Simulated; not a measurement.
# Zn4Se3S: lattice vibrations and screening

This session takes Zn4Se3S and sets out to relax the cell, relax to small forces and stress and get the zone-centre modes.

Program: an electronic-structure code. Level of theory: DFT PBEsol, scalar-relativistic, plane waves, PAW. These are calculated values, not measurements.

## (1) The system as given

It takes space group P-43m (No. 215, cubic). Conventional cell: a = 5.602 Å, b = 5.602 Å, c = 5.602 Å, α = 90.00°, β = 90.00°, γ = 90.00°. Around Zn (site symmetry 3m) lie 3 Se at 2.43 Å and 1 S at 2.43 Å. Around S (site symmetry -43m) lie 4 Zn at 2.43 Å. Se (site symmetry -42m) is surrounded by 4 Zn at 2.43 Å.

As a file:

```cif
data_structure
_symmetry_space_group_name_H-M 'P-43m'
_symmetry_Int_Tables_number 215
_cell_length_a 5.6017
_cell_length_b 5.6017
_cell_length_c 5.6017
_cell_angle_alpha 90.000
_cell_angle_beta 90.000
_cell_angle_gamma 90.000
_cell_volume 175.78
loop_
_atom_site_label
_atom_site_type_symbol
_atom_site_symmetry_multiplicity
_atom_site_Wyckoff_symbol
_atom_site_fract_x
_atom_site_fract_y
_atom_site_fract_z
_atom_site_occupancy
Zn1 Zn 4 e 0.75000 0.75000 0.75000 1
S1 S 1 a 0.00000 0.00000 0.00000 1
Se1 Se 3 c 0.50000 0.50000 0.00000 1
```

## (2) Quick check of gap, pressure and forces

Input file input.yaml:

```yaml
crystal:
  lattice:
    - [5.6017, 0.0, 0.0]
    - [0.0, -5.6017, 0.0]
    - [0.0, 0.0, -5.6017]
  atoms:
    - { symbol: Zn, position: [0.0, 0.5, 0.5] }
    - { symbol: Zn, position: [0.5, 0.0, 0.5] }
    - { symbol: Zn, position: [0.5, 0.5, 0.0] }
    - { symbol: Zn, position: [0.0, 0.0, 0.0] }
    - { symbol: S, position: [0.25, 0.25, 0.25] }
    - { symbol: Se, position: [0.75, 0.75, 0.25] }
    - { symbol: Se, position: [0.75, 0.25, 0.75] }
    - { symbol: Se, position: [0.25, 0.75, 0.75] }
basis:
  ecutwfc: 420
kpoints:
  mp_grid: { grid: [4, 4, 4] }
hamiltonian:
  xc: pbesol
scf:
  occupations: { method: gaussian, width: 0.1 }
output:
  forces: true
  stress: true
  eigenvalues: true
```

Started as:

```bash
$ dft run input.yaml --threads 2 --pin off --max-ram 5120MiB --backend cpu --events-out ev --progress --plain --runs-dir out
```

The log of the run:

```text
[... 38 lines left out ...]
SCF 1 converged in 8 iterations: F = -30286.658093 eV  dr2 = 2.13e-8
SCF converged after 8 iterations
Free energy (F): -30286.658093 eV
Harris-Foulkes:  -30286.658093 eV  (|F-HF|=1.36e-8)
Internal energy: -30286.658093 eV  (E = F + TS)
E sigma→0 (E₀):  -30286.658093 eV
Fermi energy:    7.126958 eV
--- Per-component energies (eV) ---
  E_band       = -1159.067979
  E_kinetic    = 987.824901
  E_local      = -15567.476292  (includes V_loc(G=0)·N_el)
  E_nonlocal   = 712.264430
  E_hartree    = 7118.280067
  E_xc         = -948.420872
  E_vxc        = -591.242989  (∫ρ·V_xc dr)
  E_paw        = -13352.014649  (= ΣΔE_a)
  E_vpaw       = -937.012899  (= ΣTr[D̂ρ^β])
  E_aug_tail   = -0.003215  (compensation charges beyond the density's cutoff)
  E_ewald      = -9243.389183
  E_core_change = 6.276720  (= ΣΔE_core)
  E_smearing   = -0.000000  (= −TS)
  E_closure    = 0.000000  (closes the sum)
  Σ components = -30286.658093   (vs F -30286.658093, Δ=0.00e0)
--- Forces (eV/Å), atoms counted from 1 ---
  atom   1  Zn     0.31913543     0.31913543     0.31913543
  atom   2  Zn    -0.31913543    -0.31913543     0.31913543
  atom   3  Zn    -0.31913543     0.31913543    -0.31913543
  atom   4  Zn     0.31913543    -0.31913543    -0.31913543
  atom   5  S      0.00000000     0.00000000    -0.00000000
  atom   6  Se     0.00000000    -0.00000000     0.00000000
  atom   7  Se     0.00000000     0.00000000    -0.00000000
  atom   8  Se     0.00000000     0.00000000     0.00000000
  max |Σ_I F_I| component: 1.20e-16 eV/Å
--- Stress (GPa, compression-positive) ---
       -1.133270      -0.000000      -0.000000
        0.000000      -1.133270      -0.000000
       -0.000000      -0.000000      -1.133270
  P = ⅓ Tr σ = -1.1333 GPa (-11.333 kbar)
--- Band table (eV; the first three rows and the last of 10) ---
  k-point 0: bands = ["-40.4528", "-40.4528", "-40.4528", "-40.4521", "-40.4521", "-40.4521", "-40.4516", "-40.4516", "-40.4516", "-40.4479", "-40.4479", "-40.4476", "-40.4467", "-40.4465", "-40.4465", "-6.8541", "-5.8239", "-5.8239", "-5.3820", "-0.0943", "-0.0943", "-0.0943", "-0.0450", "-0.0450", "-0.0450", "0.1848", "0.1848", "0.1848", "0.2148", "0.2148", "0.2148", "0.3233", "0.3233", "0.3785", "0.3785", "0.3785", "0.5111", "0.5115", "0.5115", "1.6959", "1.6959", "1.6959", "4.2169", "4.2169", "4.2169", "4.2379", "4.2379", "4.2379", "6.4411", "6.4411", "6.4411", "7.8049", "9.2849", "9.4315", "9.4315", "9.9668", "9.9668", "9.9668", "12.3274"]
  k-point 1: bands = ["-40.4528", "-40.4528", "-40.4528", "-40.4522", "-40.4521", "-40.4521", "-40.4517", "-40.4517", "-40.4516", "-40.4479", "-40.4478", "-40.4476", "-40.4467", "-40.4465", "-40.4465", "-6.7196", "-5.9676", "-5.8212", "-5.4198", "-0.1078", "-0.0584", "-0.0546", "-0.0546", "0.0002", "0.0002", "0.1481", "0.1481", "0.1578", "0.1846", "0.2209", "0.2209", "0.3103", "0.3317", "0.3579", "0.3579", "0.3647", "0.3704", "0.5807", "0.5824", "1.7174", "1.7174", "2.3207", "3.9301", "3.9301", "3.9564", "3.9628", "4.4899", "4.4899", "5.1547", "6.0153", "6.0153", "9.1935", "9.6509", "10.2143", "10.2545", "10.3547", "10.7949", "10.7949", "11.5658"]
  k-point 2: bands = ["-40.4528", "-40.4528", "-40.4528", "-40.4522", "-40.4519", "-40.4519", "-40.4519", "-40.4519", "-40.4516", "-40.4479", "-40.4478", "-40.4477", "-40.4467", "-40.4466", "-40.4465", "-6.4459", "-6.2635", "-5.8184", "-5.4434", "-0.1235", "-0.0754", "0.0217", "0.0217", "0.0324", "0.0324", "0.0758", "0.0758", "0.1369", "0.1624", "0.2844", "0.2844", "0.2893", "0.2949", "0.2949", "0.3012", "0.3509", "0.3513", "0.6475", "0.6495", "1.7447", "1.7447", "3.5735", "3.6236", "3.6538", "3.6538", "3.7177", "3.7314", "5.1344", "5.1344", "5.2277", "5.2277", "10.3665", "10.4080", "10.4547", "10.5570", "11.7376", "11.9966", "12.0633", "12.0633"]
  k-point 9: bands = ["-40.4529", "-40.4528", "-40.4528", "-40.4519", "-40.4519", "-40.4519", "-40.4518", "-40.4518", "-40.4518", "-40.4478", "-40.4478", "-40.4478", "-40.4466", "-40.4466", "-40.4466", "-6.1145", "-6.1145", "-6.1145", "-5.5536", "-0.0031", "-0.0031", "-0.0031", "0.0107", "0.0107", "0.0439", "0.0439", "0.0439", "0.3359", "0.3359", "0.3434", "0.3434", "0.3434", "0.3513", "0.3513", "0.3513", "0.4939", "0.4941", "0.4941", "0.4941", "1.0479", "1.1816", "1.1816", "1.1816", "5.4543", "5.4543", "5.4543", "5.6320", "5.6320", "5.6380", "5.6380", "5.6380", "8.9470", "9.1133", "9.1133", "9.1133", "12.8269", "12.8269", "12.8269", "12.8998"]
```

Wall time 22 s (2 threads of Intel Xeon at 2.50GHz (Skylake/Cascade Lake), shared host); peak memory 0.47 GiB.

Read-out: pressure -1.1 GPa, largest force 0.55 eV/Å, gap on this mesh 1.36 eV. By this gap the next run takes a mesh of 6×6×6 and a smearing of 0.02 eV.

(Continued in part 2 of 3.)
